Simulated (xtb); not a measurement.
# CH3ClGaO (SMILES C[O][Ga][Cl]): a chain of runs

Wanted: an optimisation with harmonic vibrations (doublet CH3ClGaO, GFN2-xTB), then an optimisation with harmonic vibrations (doublet CH2ClGaO−, GFN2-xTB) of CH3ClGaO and its partners. 

The calculation is run with xtb 6.7.1 later snapshot.

## (1) The structure to begin with

CH3ClGaO: 7 atoms, total charge 0, spin state doublet. As SMILES, `C[O][Ga][Cl]`. Geometry: a GFN2-xTB relaxation, a rough one for these elements and not checked as a minimum. This is one conformer, not always the lowest. The run starts from this shape.

Bond lengths: C1–O2 1.401 Å, O2–Ga3 1.786 Å, Ga3–Cl4 2.176 Å, C1–H5 1.093 Å, C1–H6 1.095 Å, C1–H7 1.093 Å. Angles: C1–O2–Ga3 155.9°, O2–Ga3–Cl4 111.7°, O2–C1–H5 111.2°, O2–C1–H6 107.7°, O2–C1–H7 111.1°, H5–C1–H6 108.5°, H5–C1–H7 109.5°, H6–C1–H7 108.7°.

## (2) An optimisation with harmonic vibrations at GFN2-xTB (ALPB methanol) (run 1)

File mol.coord:

```
$coord
      2.105249389139      0.347180483616     -0.027287645240  c
     -0.503271861510     -0.107204163050     -0.026002631475  o
     -3.359441720792     -1.667513229631     -0.919578526765  ga
     -6.630954485006     -0.066499462326      0.989347215287  cl
      2.798022986427      0.724388715353     -1.935400805058  h
      2.452996790593      2.018870007983      1.140506407995  h
      3.137417798410     -1.249222351945      0.778415985256  h
$end
```

On the command line:

```console
$ xtb mol.coord --gfn 2 --chrg 0 -u 1 --ohess --alpb methanol | tee xtb.out
```

Output, shortened:

```text
* xtb version 6.7.1
[...]
      * Solvation model:               ALPB
        Solvent                        methanol
[...]
        Solvent mass                       3.2040E+01 g/mol
[...]
          :  # basis functions                  31          :
[...]
          :  # electrons                        23          :
[...]
          :  Hamiltonian                  GFN2-xTB          :
[...]
          :  net charge                          0          :
          :  unpaired electrons                  1          :
[...]
   *** convergence criteria satisfied after 14 iterations ***
[...]
   *** GEOMETRY OPTIMIZATION CONVERGED AFTER 4 ITERATIONS ***
[...]
   *** convergence criteria satisfied after 3 iterations ***
[...]
         ::                     SUMMARY                     ::
         :::::::::::::::::::::::::::::::::::::::::::::::::::::
         :: total energy             -13.560122170746 Eh    ::
         :: w/o Gsasa/hb/shift       -13.551593434605 Eh    ::
         :: gradient norm              0.000585935438 Eh/a0 ::
         :: HOMO-LUMO gap              5.915692027842 eV    ::
         ::.................................................::
         :: SCC energy               -13.622064295272 Eh    ::
         :: -> isotropic ES            0.032478330036 Eh    ::
         :: -> anisotropic ES          0.001671091952 Eh    ::
         :: -> anisotropic XC          0.001149856286 Eh    ::
         :: -> dispersion             -0.003324444103 Eh    ::
         :: -> Gsolv                  -0.010232979561 Eh    ::
         ::    -> Gelec               -0.001704243419 Eh    ::
         ::    -> Gsasa               -0.012002158743 Eh    ::
         ::    -> Ghb                 -0.000471497214 Eh    ::
         ::    -> Gshift               0.003944919816 Eh    ::
[...]
        12        1.0000           -0.3780514             -10.2873 (HOMO)
        13                         -0.1606537              -4.3716 (LUMO)
[...]
     #   Z          covCN         q      C6AA      α(0)
     1   6          3.626     0.033    20.449     6.515
     2   8          1.605    -0.366    20.233     6.071
     3  31          1.546     0.247   221.430    33.950
     4  17          0.788    -0.122   102.819    15.511
     5   1          0.924     0.065     2.144     2.290
     6   1          0.924     0.082     1.958     2.188
     7   1          0.924     0.062     2.175     2.306
[...]
     #   Z sym  total        # sym  WBO       # sym  WBO       # sym  WBO
 ---------------------------------------------------------------------------
     1   6      3.942 --     2      0.980     7      0.975     5      0.971
                             6      0.943
     2   8      2.309 --     3      1.193     1      0.980     4      0.110
     3  31      2.452 --     2      1.193     4      1.164
[...]
molecular dipole:
                 x           y           z       tot (Debye)
 q only:        0.805      -0.216      -0.333
   full:        1.014      -0.431      -0.558       3.140
molecular quadrupole (traceless):
[...]
 projected vibrational frequencies (cm⁻¹)
eigval :       -0.00    -0.00    -0.00     0.00     0.00     0.00
eigval :       43.07    60.21   140.11   182.09   282.58   352.61
eigval :     1028.11  1101.37  1124.99  1379.19  1430.91  1447.03
eigval :     2919.22  2948.20  2953.05
 reduced masses (amu)
    1:      5.19    2:     19.03    3:     32.30    4:     16.06    5:     26.54    6:      4.79
    7:      1.09    8:      6.93    9:      4.24   10:      4.90   11:     34.09   12:      8.62
   13:      6.89   14:      1.36   15:      1.26   16:      1.12   17:      1.06   18:      1.06
[...]
          | TOTAL ENERGY              -13.560122170850 Eh   |
          | TOTAL ENTHALPY            -13.512906654292 Eh   |
          | TOTAL FREE ENERGY         -13.552757621521 Eh   |
          | GRADIENT NORM               0.000586039233 Eh/α |
[...]
```

Standard error:

```text
normal termination of xtb
```

Wall time 0.16 s (1 thread of Arm Neoverse V1, shared host).

## (3) CH2ClGaO−: an optimisation with harmonic vibrations at GFN2-xTB (ALPB methanol) (run 2)

File coord:

```
$coord
      2.105249389139      0.347180483616     -0.027287645240  c
     -0.503271861510     -0.107204163050     -0.026002631475  o
     -3.359441720792     -1.667513229631     -0.919578526765  ga
     -6.630954485006     -0.066499462326      0.989347215287  cl
      2.798022986427      0.724388715353     -1.935400805058  h
      3.137417798410     -1.249222351945      0.778415985256  h
$end
```

On the command line:

```console
$ xtb coord --ohess --alpb methanol --chrg -1 -u 1 > coord.out
```

Output, shortened:

```text
* xtb version 6.7.1
[...]
      * Solvation model:               ALPB
        Solvent                        methanol
[...]
        Solvent mass                       3.2040E+01 g/mol
[...]
          :  # basis functions                  30          :
[...]
          :  # electrons                        23          :
[...]
          :  Hamiltonian                  GFN2-xTB          :
[...]
          :  net charge                         -1          :
          :  unpaired electrons                  1          :
[...]
   *** convergence criteria satisfied after 14 iterations ***
[...]
   *** GEOMETRY OPTIMIZATION CONVERGED AFTER 14 ITERATIONS ***
[...]
   *** convergence criteria satisfied after 3 iterations ***
[...]
         ::                     SUMMARY                     ::
         :::::::::::::::::::::::::::::::::::::::::::::::::::::
         :: total energy             -13.330195839332 Eh    ::
         :: w/o Gsasa/hb/shift       -13.319393608288 Eh    ::
         :: gradient norm              0.000874217404 Eh/a0 ::
         :: HOMO-LUMO gap              3.410258387160 eV    ::
         ::.................................................::
         :: SCC energy               -13.379507461646 Eh    ::
         :: -> isotropic ES            0.148345708214 Eh    ::
         :: -> anisotropic ES          0.001179022445 Eh    ::
         :: -> anisotropic XC         -0.001056203747 Eh    ::
         :: -> dispersion             -0.003520323070 Eh    ::
         :: -> Gsolv                  -0.085224104170 Eh    ::
         ::    -> Gelec               -0.074421873127 Eh    ::
         ::    -> Gsasa               -0.013113367483 Eh    ::
         ::    -> Ghb                 -0.001633783378 Eh    ::
         ::    -> Gshift               0.003944919816 Eh    ::
[...]
        12        1.0000           -0.2474519              -6.7335 (HOMO)
        13                         -0.1221272              -3.3232 (LUMO)
[...]
molecular dipole:
                 x           y           z       tot (Debye)
 q only:        3.544      -0.229      -0.779
   full:        4.074      -0.256      -0.868      10.608
molecular quadrupole (traceless):
[...]
          | TOTAL ENERGY              -13.330195835741 Eh   |
          | TOTAL ENTHALPY            -13.297870028046 Eh   |
          | TOTAL FREE ENERGY         -13.336917165635 Eh   |
          | GRADIENT NORM               0.000874197368 Eh/α |
[...]
```

Standard error:

```text
normal termination of xtb
```

Run time: 0.16 s. Hardware: 1 thread of Arm Neoverse V1, shared host.

## (4) Outcome

```
                                       quantity                 value
       run 1, GFN2-xTB: total energy at the end          -13.56012 Eh
                 run 1, GFN2-xTB: dipole moment                3.14 D
   run 1, GFN2-xTB: HOMO energy (partly filled)             -10.29 eV
                   run 1, GFN2-xTB: LUMO energy              -4.37 eV
             run 1, GFN2-xTB: dispersion energy          -8.73 kJ/mol
    run 1, GFN2-xTB: solvent term in the energy          -26.9 kJ/mol
run 1, GFN2-xTB: mean polarisability (D4 model)            68.8 bohr³
    run 1, GFN2-xTB: lowest harmonic wavenumber               43 cm⁻¹
   run 1, GFN2-xTB: highest harmonic wavenumber             2953 cm⁻¹
             run 1, GFN2-xTB: zero-point energy          104.0 kJ/mol
             CH2ClGaO−: total energy at the end          -13.33020 Eh
         CH2ClGaO−: HOMO energy (partly filled)              -6.73 eV
                         CH2ClGaO−: LUMO energy              -3.32 eV
                   CH2ClGaO−: dispersion energy          -9.24 kJ/mol
          CH2ClGaO−: solvent term in the energy         -223.8 kJ/mol
      CH2ClGaO−: mean polarisability (D4 model)            73.9 bohr³
          CH2ClGaO−: lowest harmonic wavenumber  77i cm⁻¹ (imaginary)
         CH2ClGaO−: highest harmonic wavenumber             2946 cm⁻¹
```

All 15 modes (run 1, GFN2-xTB) are real, so the shape is a minimum at this level. Mulliken charges (run 1, GFN2-xTB) run from -0.37 on O2 to +0.25 on Ga3. Mulliken charges (CH2ClGaO−) run from -0.63 on Cl4 to +0.11 on Ga3.
